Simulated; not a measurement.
# Mg10Si4Sn: levels at named points

Aim: the gap, band edges and levels at named points of Mg10Si4Sn.

Program: an electronic-structure code. Level of theory: DFT PBEsol, scalar-relativistic, plane waves, PAW. These are calculated values, not measurements.

That is the level of the relaxation; later steps name their own.

## (1) Starting point

Symmetry: I4/m, No. 87, tetragonal system. Conventional cell: a = 10.215 Å, b = 10.215 Å, c = 6.461 Å, α = 90.00°, β = 90.00°, γ = 90.00°. Mg (site symmetry 1) has 1 Sn at 2.80 Å and 3 Si at 2.80 Å as nearest neighbours. Mg (site symmetry -4) is surrounded by 4 Si at 2.80 Å. Around Sn (site symmetry 4/m) lie 8 Mg at 2.80 Å. Si (site symmetry m) has 8 Mg at 2.80 Å as nearest neighbours.

Coordinates:

```xyz
15
Lattice="0.0000 6.4606 0.0000 3.2303 3.2303 6.4606 6.4606 3.2303 -3.2303" Properties=species:S:1:pos:R:3 pbc="T T T"
Mg    1.6152    1.6152    1.6152
Mg    4.8455    4.8455    1.6152
Mg    8.0758    8.0757    1.6152
Mg    4.8455    8.0758    4.8454
Mg    4.8454    8.0757   -1.6151
Mg    4.8455    4.8455    4.8454
Mg    4.8454    4.8455   -1.6151
Mg    1.6152    4.8455    1.6152
Mg    4.8455    8.0758    1.6152
Mg    8.0758   11.3061    1.6152
Sn    0.0000    0.0000    0.0000
Si    3.2303    3.2303    0.0000
Si    6.4606    6.4606    0.0000
Si    3.2303    6.4606    3.2303
Si    6.4606    9.6909    3.2303
```

## (2) A first look at the start

input.yaml reads:

```yaml
crystal:
  lattice:
    - [0.0, 6.4606, 0.0]
    - [3.2303, 3.2303, 6.4606]
    - [6.4606, 3.2303, -3.2303]
  atoms:
    - { symbol: Mg, position: [0.05, 0.3, 0.1] }
    - { symbol: Mg, position: [0.25, 0.5, 0.5] }
    - { symbol: Mg, position: [0.45, 0.7, 0.9] }
    - { symbol: Mg, position: [0.65, 0.9, 0.3] }
    - { symbol: Mg, position: [0.85, 0.1, 0.7] }
    - { symbol: Mg, position: [0.15, 0.9, 0.3] }
    - { symbol: Mg, position: [0.35, 0.1, 0.7] }
    - { symbol: Mg, position: [0.55, 0.3, 0.1] }
    - { symbol: Mg, position: [0.75, 0.5, 0.5] }
    - { symbol: Mg, position: [0.95, 0.7, 0.9] }
    - { symbol: Sn, position: [0.0, 0.0, 0.0] }
    - { symbol: Si, position: [0.2, 0.2, 0.4] }
    - { symbol: Si, position: [0.4, 0.4, 0.8] }
    - { symbol: Si, position: [0.6, 0.6, 0.2] }
    - { symbol: Si, position: [0.8, 0.8, 0.6] }
basis:
  ecutwfc: 420
kpoints:
  mp_grid: { grid: [4, 4, 4] }
hamiltonian:
  xc: pbesol
scf:
  occupations: { method: gaussian, width: 0.1 }
output:
  forces: true
  stress: true
  eigenvalues: true
```

On the command line:

```bash
$ dft run input.yaml --threads 4 --pin off --max-ram 10240MiB --backend cpu --events-out ev --progress --plain --runs-dir out
```

What it wrote, shortened:

```text
Warning: RAYON_NUM_THREADS=4 ignored (pool sized by the plan → 4); use --threads N
[...]
Pseudopotentials: kind: paw
Pseudopotential: Mg, paw, valence charge 10, recommended cutoff 420 eV (normal), Mg.paw
Pseudopotential: Sn, paw, valence charge 14, recommended cutoff 420 eV (normal), Sn.paw
Pseudopotential: Si, paw, valence charge 4, recommended cutoff 420 eV (normal), Si.paw
Functional definition: PBEsol
[...]
Crystal: 15 atoms, lattice volume = 337.077 Å³
Basis set: ecut = 420 eV, 6587 PW (Γ), exchange–correlation on 90×108×108 points (8 copies of the dense FFT grid, shifted against one another)
Bands: 80, of which v1, the nominal top of the filled ones, is band 65 counted from 1 (64 counted from 0)
[...]
Entropy (-TS):   -0.003215 eV (-0.214 meV/atom)
Fermi energy:    6.065695 eV
[...]
--- Forces (eV/Å), atoms counted from 1 ---
  atom   1  Mg     0.33955554     0.33855358     0.33885932
  atom   2  Mg     0.00000000     0.00000000    -0.00000000
  atom   3  Mg    -0.33955554     0.33855358    -0.33885932
  atom   4  Mg     0.33885932    -0.33855358    -0.33955554
  atom   5  Mg    -0.33885932    -0.33855358     0.33955554
  atom   6  Mg     0.33885932     0.33855358    -0.33955554
  atom   7  Mg    -0.33885932     0.33855358     0.33955554
  atom   8  Mg     0.33955554    -0.33855358     0.33885932
[...]
--- Stress (GPa, compression-positive) ---
       -1.041355      -0.000000       0.000000
       -0.000000      -1.042139       0.000000
       -0.000000       0.000000      -1.041355
  P = ⅓ Tr σ = -1.0416 GPa (-10.416 kbar)
--- Band table (eV; the first three rows and the last of 14) ---
[...]
```

Wall time 6.3 s (4 threads of Arm Neoverse V1, shared host); peak memory 0.98 GiB.

From the probe: pressure -1.0 GPa, largest force 0.59 eV/Å, gap on this mesh 0.14 eV. By this gap the next run takes a mesh of 8×8×8 and a smearing of 0.01 eV.

## (3) Relaxing cell and atoms

Edit input.yaml of step 2 so:

```diff
@@ -24,3 +24,3 @@
 kpoints:
-  mp_grid: { grid: [4, 4, 4] }
+  mp_grid: { grid: [8, 8, 8] }
 hamiltonian:
@@ -28,3 +28,3 @@
 scf:
-  occupations: { method: gaussian, width: 0.1 }
+  occupations: { method: gaussian, width: 0.01 }
 output:
@@ -33 +33,10 @@
   eigenvalues: true
+  write_density: true
+  write_potential: true
+  elf: true
+  volumetric_format: npy
+relax:
+  adjacent_minimum: "off"
+  f_tol: 0.005
+  max_steps: 80
+  cell: { stress_tol: 0.05 }
```

On the command line:

```bash
$ dft run input.yaml --threads 4 --pin off --max-ram 10240MiB --backend cpu --events-out ev --progress --plain --runs-dir out
```

What it wrote:

```text
Warning: RAYON_NUM_THREADS=4 ignored (pool sized by the plan → 4); use --threads N
Engine: dft, aarch64-unknown-linux-gnu
[... 5 set-up lines as earlier in the session ...]
  exchange = pbesol_x
  correlation = pbesol_c
Crystal: 15 atoms, lattice volume = 337.077 Å³
Basis set: ecut = 420 eV, 6587 PW (Γ), exchange–correlation on 90×108×108 points (8 copies of the dense FFT grid, shifted against one another)
Bands: 80, of which v1, the nominal top of the filled ones, is band 65 counted from 1 (64 counted from 0)
Symmetry: 8 space group operations
Space group: I4/m (ITA 87), of the structure as read, at distance tolerance 7.0e-5 Å
k-points: 78 of 512
Non-local potential: Mg, projectors of the file, l = 0: 3, l = 1: 2, l = 2: 1
Non-local potential: Sn, projectors of the file, l = 0: 2, l = 1: 2, l = 2: 2, l = 3: 2
Non-local potential: Si, projectors of the file, l = 0: 2, l = 1: 2, l = 2: 2
PAW form: soft (Blöchl's): semilocal exchange-correlation on the pseudo side does not see the compensation charge
PAW frozen core: Mg, regenerated for the run's functional, and the local potential with it (the file was generated under x = pbe(κ = 0.804, μ = 0.2195149727645171), c = pbe(β = 0.06672455060314922))
PAW frozen core: Sn, regenerated for the run's functional, and the local potential with it (the file was generated under x = pbe(κ = 0.804, μ = 0.2195149727645171), c = pbe(β = 0.06672455060314922))
PAW frozen core: Si, regenerated for the run's functional, and the local potential with it (the file was generated under x = pbe(κ = 0.804, μ = 0.2195149727645171), c = pbe(β = 0.06672455060314922))
PAW one-centre angular grid: Mg, 110 points (default); XC on 64 Gauss nodes
PAW one-centre angular grid: Sn, 590 points (default); XC on 64 Gauss nodes
PAW one-centre angular grid: Si, 110 points (default); XC on 64 Gauss nodes
Initial density: superposition of atomic densities (neutral atoms: chi_scale 0, normalization atom), corrected by the library's trained network
Initial wavefunctions: pseudopotential atomic-orbital guess
Functional: x = pbesol(κ = 0.804, μ = 0.12345679012345678), c = pbesol(β = 0.046)
SCF iter   1: F=—  HF=-27558.493278 eV  |F-HF|=—  |Δ(HF+E_count)|=         —  Δρ=5.52e-3  dr2=2.74e-1  ethr=1.77e-3  ⟨swp⟩=8.3  Hψ=29460  notcnv=0  defer=122
preconditioner: auto → Resta (q_TF=auto, 2.328 Å⁻¹)  ε∞=5.2  [insulator: Δε(μ)=0.029 eV  Ē_g=6.223 eV  σ=0.010 eV  W_gap=0.96  n_scr=70 (ndim 8)  ℏωp=12.8 eV  f_vac=0.018  D(μ)=0.14/eV (n_scr^D=0)  ε∞_Penn≈5.2]
SCF iter   2: F=—  HF=-27558.432592 eV  |F-HF|=—  |Δ(HF+E_count)|=   6.07e-2  Δρ=2.79e-3  dr2=6.81e-2  ethr=2.11e-4  ⟨swp⟩=2.0  Hψ=7761  notcnv=0  defer=676
SCF iter   3: F=—  HF=-27558.416792 eV  |F-HF|=—  |Δ(HF+E_count)|=   1.58e-2  Δρ=6.63e-4  dr2=2.82e-3  ethr=5.24e-5  ⟨swp⟩=2.7  Hψ=7736  notcnv=0  defer=677
SCF iter   4: F=—  HF=-27558.417048 eV  |F-HF|=—  |Δ(HF+E_count)|=   2.56e-4  Δρ=1.65e-4  dr2=1.97e-4  ethr=2.17e-6  ⟨swp⟩=2.0  Hψ=6999  notcnv=0  defer=677
SCF iter   5: F=—  HF=-27558.417106 eV  |F-HF|=—  |Δ(HF+E_count)|=   5.72e-5  Δρ=6.93e-5  dr2=2.11e-5  ethr=1.51e-7  ⟨swp⟩=2.0  Hψ=9593  notcnv=0  defer=677
SCF iter   6: F=—  HF=-27558.416977 eV  |F-HF|=—  |Δ(HF+E_count)|=   1.28e-4  Δρ=1.87e-5  dr2=1.54e-6  ethr=1.62e-8  ⟨swp⟩=2.0  Hψ=8182  notcnv=0  defer=677
SCF iter   7: F=-27558.416977 eV  HF=-27558.416977 eV  |F-HF|=1.54e-8  |Δ(HF+E_count)|=   1.17e-7  Δρ=4.45e-6  dr2=5.31e-8  ethr=7.69e-11  ⟨swp⟩=14.9  Hψ=48637  notcnv=0
SCF 1 converged in 7 iterations: F = -27558.416977 eV  dr2 = 5.31e-8
relax step   1: F+E_penalty+E_count = -27558.41697740 eV  Δ(F+E_penalty+E_count) = +0.000e0 eV  max|allowed force component| = 3.398e-1 eV/Å  Δτ_max = 0.0000 Å  P = -1.022 GPa  Ω = 337.077 Å³  (7 SCF iters, dr2 threshold 1.00e-7 eV, accepted)
[... 13 lines left out ...]
relax step   2: F+E_penalty+E_count = -27558.40364147 eV  Δ(F+E_penalty+E_count) = +1.334e-2 eV  max|allowed force component| = 4.258e-1 eV/Å  Δτ_max = 0.1823 Å  P = +0.467 GPa  Ω = 327.718 Å³  energy of the carried Pulay correction = +6.156e-4 eV  (6 SCF iters, dr2 threshold 1.50e-6 eV, rejected (line search))
[... 14 lines left out ...]
relax step   3: F+E_penalty+E_count = -27558.64400198 eV  Δ(F+E_penalty+E_count) = -2.270e-1 eV  max|allowed force component| = 2.149e-2 eV/Å  Δτ_max = 0.0888 Å  P = -0.290 GPa  Ω = 331.149 Å³  energy of the carried Pulay correction = +3.879e-4 eV  (9 SCF iters, accepted)
[... 10 lines left out ...]
relax step   4: F+E_penalty+E_count = -27558.64607713 eV  Δ(F+E_penalty+E_count) = -2.075e-3 eV  max|allowed force component| = 4.932e-3 eV/Å  Δτ_max = 0.0038 Å  P = -0.035 GPa  Ω = 329.551 Å³  energy of the carried Pulay correction = +4.937e-4 eV  (5 SCF iters, dr2 threshold 2.58e-7 eV, accepted)
[... 9 lines left out ...]
relax step   5: F+E_penalty+E_count = -27558.64560007 eV  Δ(F+E_penalty+E_count) = +4.771e-4 eV  max|allowed force component| = 4.949e-3 eV/Å  Δτ_max = 0.0000 Å  P = -0.036 GPa  Ω = 329.551 Å³  stress off target by 4.45e-2 GPa  SCF on the basis re-selected at this cell (its energy is not comparable with the rows above)  (5 SCF iters)
basis re-selected at this cell: Δ(F+E_penalty+E_count) = +4.771e-4 eV, ΔP = -0.001 GPa vs the last step (what re-selecting the basis moved, of the pressure what is left beyond the Pulay correction that the steps carried, after the strain that the cell walked since its last selection, with what the two solves' SCF thresholds leave and, on support functions, any second-order correction that the steps lacked; it is no measure of the basis error at this ecutwfc). This SCF's stress stands 4.45e-2 GPa from its target on what of the cell is left free (relax.cell.stress_tol is 5.00e-2 GPa) and its largest allowed force component is 4.95e-3 eV/Å (relax.f_tol is 5.00e-3 eV/Å): within both
SCF converged after 5 iterations
Free energy (F): -27558.645600 eV
Harris-Foulkes:  -27558.645600 eV  (|F-HF|=1.09e-11)
Internal energy: -27558.645600 eV  (E = F + TS)
E sigma→0 (E₀):  -27558.645600 eV
Fermi energy:    6.239906 eV
--- Per-component energies (eV) ---
  E_band       = -3621.515436
  E_kinetic    = 1103.229551
  E_local      = -18106.636259  (includes V_loc(G=0)·N_el)
  E_nonlocal   = 1035.528641
  E_hartree    = 6817.848674
  E_xc         = -882.975494
  E_vxc        = -654.254896  (∫ρ·V_xc dr)
  E_paw        = -8874.635656  (= ΣΔE_a)
  E_vpaw       = -635.079960  (= ΣTr[D̂ρ^β])
  E_aug_tail   = 0.000007  (compensation charges beyond the density's cutoff)
  E_ewald      = -8652.004769
  E_core_change = 0.999705  (= ΣΔE_core)
  E_smearing   = -0.000000  (= −TS)
  E_closure    = -0.000000  (closes the sum)
  Σ components = -27558.645600   (vs F -27558.645600, Δ=0.00e0)
--- Forces (eV/Å), atoms counted from 1 ---
  atom   1  Mg    -0.00157351    -0.00342719    -0.00494895
  atom   2  Mg    -0.00000000    -0.00000000     0.00000000
  atom   3  Mg     0.00157351    -0.00342719     0.00494895
  atom   4  Mg    -0.00494895     0.00342719     0.00157351
  atom   5  Mg     0.00494895     0.00342719    -0.00157351
  atom   6  Mg    -0.00494895    -0.00342719     0.00157351
  atom   7  Mg     0.00494895    -0.00342719    -0.00157351
  atom   8  Mg    -0.00157351     0.00342719    -0.00494895
  atom   9  Mg     0.00000000     0.00000000     0.00000000
  atom  10  Mg     0.00157351     0.00342719     0.00494895
  atom  11  Sn     0.00000000    -0.00000000     0.00000000
  atom  12  Si     0.00224567     0.00000000     0.00243728
  atom  13  Si    -0.00243728     0.00000000     0.00224567
  atom  14  Si     0.00243728    -0.00000000    -0.00224567
  atom  15  Si    -0.00224567    -0.00000000    -0.00243728
  max |Σ_I F_I| component: 1.30e-18 eV/Å
--- Stress (GPa, compression-positive) ---
       -0.044503       0.000000      -0.000000
        0.000000      -0.017862      -0.000000
        0.000000      -0.000000      -0.044503
  P = ⅓ Tr σ = -0.0356 GPa (-0.356 kbar)
--- Band table (eV; the first three rows and the last of 78) ---
  k-point 0: bands = ["-69.4747", "-69.4741", "-69.4738", "-69.4738", "-69.4734", "-69.4734", "-69.4730", "-69.4725", "-69.4530", "-69.4521", "-36.4307", "-36.4282", "-36.4282", "-36.4276", "-36.4242", "-36.4242", "-36.4215", "-36.4205", "-36.4199", "-36.4183", "-36.4183", "-36.4167", "-36.4148", "-36.4148", "-36.4137", "-36.4124", "-36.4123", "-36.4093", "-36.4093", "-36.4076", "-36.4049", "-36.4049", "-36.4042", "-36.4032", "-36.4032", "-36.3931", "-36.3931", "-36.3915", "-36.3915", "-36.3870", "-14.4547", "-14.4547", "-14.4540", "-14.4110", "-14.4102", "-2.9764", "-1.1828", "-1.1827", "-1.1827", "-1.1377", "2.1755", "2.2963", "2.3041", "2.3041", "2.9248", "2.9759", "2.9759", "3.1374", "3.9789", "3.9929", "3.9929", "3.9999", "6.1710", "6.1839", "6.1839", "7.8758", "8.4337", "8.4337", "8.4585", "8.4898", "8.5814", "8.5814", "8.6494", "8.8287", "8.9518", "8.9759", "8.9759", "9.3681", "9.3681", "9.5651"]
[... 3 lines left out ...]
--- Relaxed structure (4 steps of the walk, 3 accepted, 1 SCFs on fresh bases) ---
  F+E_penalty+E_count = -27558.64560007 eV   max|allowed force component| = 4.949e-3 eV/Å   (the final SCF, on the basis selected at the relaxed cell)
  cell:  # Å, volume = 329.5512 Å³
    - [5.76414853942064e-20, 6.414928249854995, -4.916656208303551e-34]
    - [3.2053873715503585, 3.2074641249274976, 6.410774743100717]
    - [6.410774743100717, 3.2074641249274976, -3.2053873715503585]
  atoms:
    - { symbol: Mg, position: [0.05158344320089657, 0.30873112620033505, 0.1044731395711056] }
    - { symbol: Mg, position: [0.25, 0.5, 0.5] }
    - { symbol: Mg, position: [0.46478770897233773, 0.6912688737996647, 0.8955268604288941] }
    - { symbol: Mg, position: [0.6396854305987684, 0.8955268604288943, 0.30873112620033494] }
    - { symbol: Mg, position: [0.8439434172279978, 0.10447313957110563, 0.691268873799665] }
    - { symbol: Mg, position: [0.15605658277200224, 0.8955268604288943, 0.30873112620033494] }
    - { symbol: Mg, position: [0.3603145694012317, 0.10447313957110563, 0.691268873799665] }
    - { symbol: Mg, position: [0.5352122910276627, 0.30873112620033505, 0.1044731395711056] }
    - { symbol: Mg, position: [0.75, 0.5, 0.5] }
    - { symbol: Mg, position: [0.9484165567991039, 0.6912688737996647, 0.8955268604288941] }
    - { symbol: Sn, position: [-3.3098518864734773e-20, 1.0131985599450752e-20, -2.213933250861376e-19] }
    - { symbol: Si, position: [0.19805917760455297, 0.20190851777682592, 0.4019731270140683] }
    - { symbol: Si, position: [0.399967695381379, 0.40197312701406834, 0.798091482223174] }
    - { symbol: Si, position: [0.6000323046186212, 0.5980268729859315, 0.2019085177768259] }
    - { symbol: Si, position: [0.8019408223954472, 0.798091482223174, 0.5980268729859316] }
```

Wall time 3.4 min (4 threads of Arm Neoverse V1, shared host); peak memory 1.8 GiB.

Step by step:

| step | E - E(step 1) (eV/cell) | largest force component (eV/Å) | pressure (GPa) | volume (Å³) |
| --- | --- | --- | --- | --- |
| 1 | 0.0000 | 0.3398 | -1.02 | 337.08 |
| 2 | 0.0133 | 0.4258 | 0.47 | 327.72 |
| 3 | -0.2270 | 0.0215 | -0.29 | 331.15 |
| 4 | -0.2291 | 0.0049 | -0.03 | 329.55 |
| 5 | -0.2286 | 0.0049 | -0.04 | 329.55 |

Step 1 is the start. Step 5 repeats the geometry before it on a plane-wave basis chosen anew for that cell, so its energy need not be comparable with the rows above. Step 2 was tried and not accepted.

Lengths and angles in the start's conventional setting:

|  | before | after | change |
| --- | --- | --- | --- |
| a (Å) | 10.215 | 10.136 | -0.8 % |
| b (Å) | 10.215 | 10.136 | -0.8 % |
| c (Å) | 6.461 | 6.415 | -0.7 % |
| volume (Å³/atom) | 22.47 | 21.97 | -2.2 % |
| shortest distance (Å) | 2.798 | 2.744 | -1.9 % |
| space group (0.01 Å) | I4/m | I4/m | same |

The run keeps the 8 symmetry operations of the start, so it could not have lowered the symmetry.

Axes a, b and c in the maps are those of this run's conventional cell (a, b, c = 10.136, 10.136, 6.415 Å).

Density in a lattice plane of the grid's cell (edges 10.14 and 10.14 Å, at 0.000 of the third edge), which holds Sn and Si.

Ten even steps from ' ' (0.02 e/Å³) to '@' (16.62 e/Å³):
```
--..                                          ..
                                                
                                                
                                                
                                                
                                                
                                                
                                                
                                                
                                                
                                                
                                                
                                                
                                                
                                                
                                                
                                                
                                                
--..                                          ..
@@==                                          ==
```
Columns run along the first of these edges and rows up along the second, over one cell in 24 and 20 even steps from the bottom left corner. Atoms in the plane (fractional): Sn at (0.00, 0.00), Si at (0.60, 0.20), Si at (0.20, 0.40), Si at (0.80, 0.60), Si at (0.40, 0.80).

ELF in the same plane.

Values, 12 rows by 12 columns:
```
0.29 0.44 0.53 0.41 0.72 0.79 0.67 0.20 0.03 0.04 0.43 0.44
0.56 0.43 0.24 0.64 0.66 0.31 0.78 0.43 0.07 0.09 0.24 0.53
0.14 0.04 0.09 0.59 0.75 0.44 0.83 0.52 0.39 0.59 0.64 0.41
0.21 0.03 0.07 0.39 0.73 0.71 0.59 0.35 0.73 0.75 0.66 0.72
0.36 0.20 0.43 0.52 0.35 0.19 0.09 0.19 0.71 0.44 0.31 0.79
0.35 0.67 0.78 0.83 0.59 0.09 0.02 0.09 0.59 0.83 0.78 0.67
0.36 0.79 0.31 0.44 0.71 0.19 0.09 0.19 0.35 0.52 0.43 0.20
0.21 0.72 0.66 0.75 0.73 0.35 0.59 0.71 0.73 0.39 0.07 0.03
0.14 0.41 0.64 0.59 0.39 0.52 0.83 0.44 0.75 0.59 0.09 0.04
0.56 0.53 0.24 0.09 0.07 0.43 0.78 0.31 0.66 0.64 0.24 0.43
0.29 0.44 0.43 0.04 0.03 0.20 0.67 0.79 0.72 0.41 0.53 0.44
0.00 0.29 0.56 0.14 0.21 0.36 0.34 0.36 0.21 0.14 0.56 0.29
```
Columns run along the first of these edges and rows up along the second, over one cell in 12 and 12 even steps from the bottom left corner. Atoms in the plane (fractional): Sn at (0.00, 0.00), Si at (0.60, 0.20), Si at (0.20, 0.40), Si at (0.80, 0.60), Si at (0.40, 0.80).

Both are smooth fields of the valence electrons: close to the nuclei they are not physical.

The highest ELF values outside the cores: 0.84 on the Si–Mg line, 1.1 Å from Si; 0.84 beside Si, off the lines to its neighbours, 1.2 Å from Si; 0.83 in the shell around Si, 1.1 Å from Si.

## (4) Band edges over the whole zone

input.yaml reads:

```yaml
crystal:
  lattice:
    - [0.0, 6.4149282499, 0.0]
    - [3.2053873716, 3.2074641249, 6.4107747431]
    - [6.4107747431, 3.2074641249, -3.2053873716]
  atoms:
    - { symbol: Mg, position: [0.0515834432, 0.3087311262, 0.1044731396] }
    - { symbol: Mg, position: [0.25, 0.5, 0.5] }
    - { symbol: Mg, position: [0.464787709, 0.6912688738, 0.8955268604] }
    - { symbol: Mg, position: [0.6396854306, 0.8955268604, 0.3087311262] }
    - { symbol: Mg, position: [0.8439434172, 0.1044731396, 0.6912688738] }
    - { symbol: Mg, position: [0.1560565828, 0.8955268604, 0.3087311262] }
    - { symbol: Mg, position: [0.3603145694, 0.1044731396, 0.6912688738] }
    - { symbol: Mg, position: [0.535212291, 0.3087311262, 0.1044731396] }
    - { symbol: Mg, position: [0.75, 0.5, 0.5] }
    - { symbol: Mg, position: [0.9484165568, 0.6912688738, 0.8955268604] }
    - { symbol: Sn, position: [0.0, 0.0, 0.0] }
    - { symbol: Si, position: [0.1980591776, 0.2019085178, 0.401973127] }
    - { symbol: Si, position: [0.3999676954, 0.401973127, 0.7980914822] }
    - { symbol: Si, position: [0.6000323046, 0.598026873, 0.2019085178] }
    - { symbol: Si, position: [0.8019408224, 0.7980914822, 0.598026873] }
basis:
  ecutwfc: 420
kpoints:
  mp_grid: { grid: [8, 8, 8] }
  band_path: { path: [VBM, CBM], npoints: 2 }
hamiltonian:
  xc: pbesol
scf:
  occupations: { method: gaussian, width: 0.01 }
output:
  forces: true
  stress: true
  eigenvalues: true
```

On the command line:

```bash
$ dft run input.yaml --threads 4 --pin off --max-ram 10240MiB --backend cpu --events-out ev --progress --plain --runs-dir out
```

What it wrote, shortened:

```text
Warning: RAYON_NUM_THREADS=4 ignored (pool sized by the plan → 4); use --threads N
[...]
[... 5 set-up lines as earlier in the session ...]
[...]
Crystal: 15 atoms, lattice volume = 329.551 Å³
[...]
  atom   5  Mg     0.00494472     0.00342136    -0.00157487
  atom   6  Mg    -0.00494472    -0.00342136     0.00157487
  atom   7  Mg     0.00494472    -0.00342136    -0.00157487
  atom   8  Mg    -0.00157487     0.00342136    -0.00494472
[...]
--- Stress (GPa, compression-positive) ---
       -0.044493       0.000000       0.000000
        0.000000      -0.017854       0.000000
       -0.000000       0.000000      -0.044493
  P = ⅓ Tr σ = -0.0356 GPa (-0.356 kbar)
--- Band table (eV; the first three rows and the last of 78) ---
[...]
```

Run time: 80 s. Hardware: 4 threads of Arm Neoverse V1, shared host; peak memory 1.7 GiB.

(Part 1 of 2 ends here.)
